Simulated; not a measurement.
# Ni: strong compression

An exercise on one series of results from a longer session: the logs are not shown, and one member is left open.

Computed with an electronic-structure code (DFT PBE, with the methods named in each step, unless a step's input says otherwise).

## Starting point

Symmetry: Fm-3m, No. 225, cubic system. The conventional cell has a = 3.519 Å, b = 3.519 Å, c = 3.519 Å, α = 90.00°, β = 90.00°, γ = 90.00°. Ni (site symmetry m-3m) is surrounded by 12 Ni at 2.49 Å.

Coordinates:

```
CELL_PARAMETERS angstrom
0.00000 1.75970 1.75970
1.75970 0.00000 1.75970
1.75970 1.75970 0.00000
ATOMIC_POSITIONS crystal
Ni 0.00000 0.00000 0.00000
```

Whether this phase is the stable one at these pressures isn't tested.

The first run:

input.yaml

```yaml
crystal:
  lattice:
    - [0.0, 1.7597012234, 1.7597012234]
    - [1.7597012234, 0.0, 1.7597012234]
    - [1.7597012234, 1.7597012234, 0.0]
  atoms:
    - { symbol: Ni, position: [0.0, 0.0, 0.0], spin: 1.0 }
magnetization:
  spin_polarized: true
kpoints:
  mp_grid: { grid: [18, 18, 18] }
scf:
  occupations: { method: fermi_dirac, width: 0.05 }
hamiltonian:
  xc: pbe
  pseudopotentials: { kind: paw }
output:
  forces: true
  stress: true
relax:
  f_tol: 0.005
  max_steps: 40
  cell: {}
```

Started as:

```bash
$ dft run input.yaml --threads 1 --pin off --max-ram 3072MiB --backend cpu --events-out ev --progress --plain --runs-dir out
```

Steps of the session up to this table: Cell relaxed at zero pressure, PAW; Volume scaled by 1, PAW; Volume scaled by 0.92, PAW; Volume scaled by 0.84, PAW; Volume scaled by 0.76, PAW; Volume scaled by 0.76, PAW (source dft); Volume scaled by 0.68, PAW; Volume scaled by 0.6, PAW; Volume scaled by 0.6, PAW (partial_waves polarizable); Volume scaled by 0.52, PAW; Volume scaled by 0.45, PAW; Volume scaled by 0.45, PAW (level accurate).

One table of the session follows, with a row left open; its other results are not shown here.

```
                         method  volume over the first  volume (Å³/atom)  pressure (GPa)  moment Ni (μB)
                            PAW                      1            10.886            0.00            0.66
                            PAW                   0.92            10.015           20.43            0.65
                            PAW                   0.84             9.144           53.24            0.63
                            PAW                   0.76             8.273          106.51            0.62
                            PAW                   0.68             7.402          194.60            0.57
                            PAW                    0.6             6.532          344.17            0.42
                            PAW                   0.52             5.661          611.98            0.00
                            PAW                   0.45             4.899         1039.88            0.00
           PAW (level accurate)                   0.45             4.899         1040.23            0.00
PAW (partial_waves polarizable)                    0.6             6.532          344.21            0.42
            PAW (source dft)                   0.76                 ?               ?               ?
```

**Question.** Estimate the row for PAW (source dft), 0.76.

The run gave: volume (Å³/atom): 8.273; pressure (GPa): 106.54; moment Ni (μB): 0.62.

Caveats from the session: A fit over so wide a range leans to the high pressures, so B₀ can be off by several per cent. Warnings in the runs' records: seeded moment not kept.

Timing: 12 timed runs behind this took 4.2 to 14 s of wall time each (median 5.2 s), on one thread of Arm Neoverse V2. The hosts were shared, so the times are rough. The program was a development build.
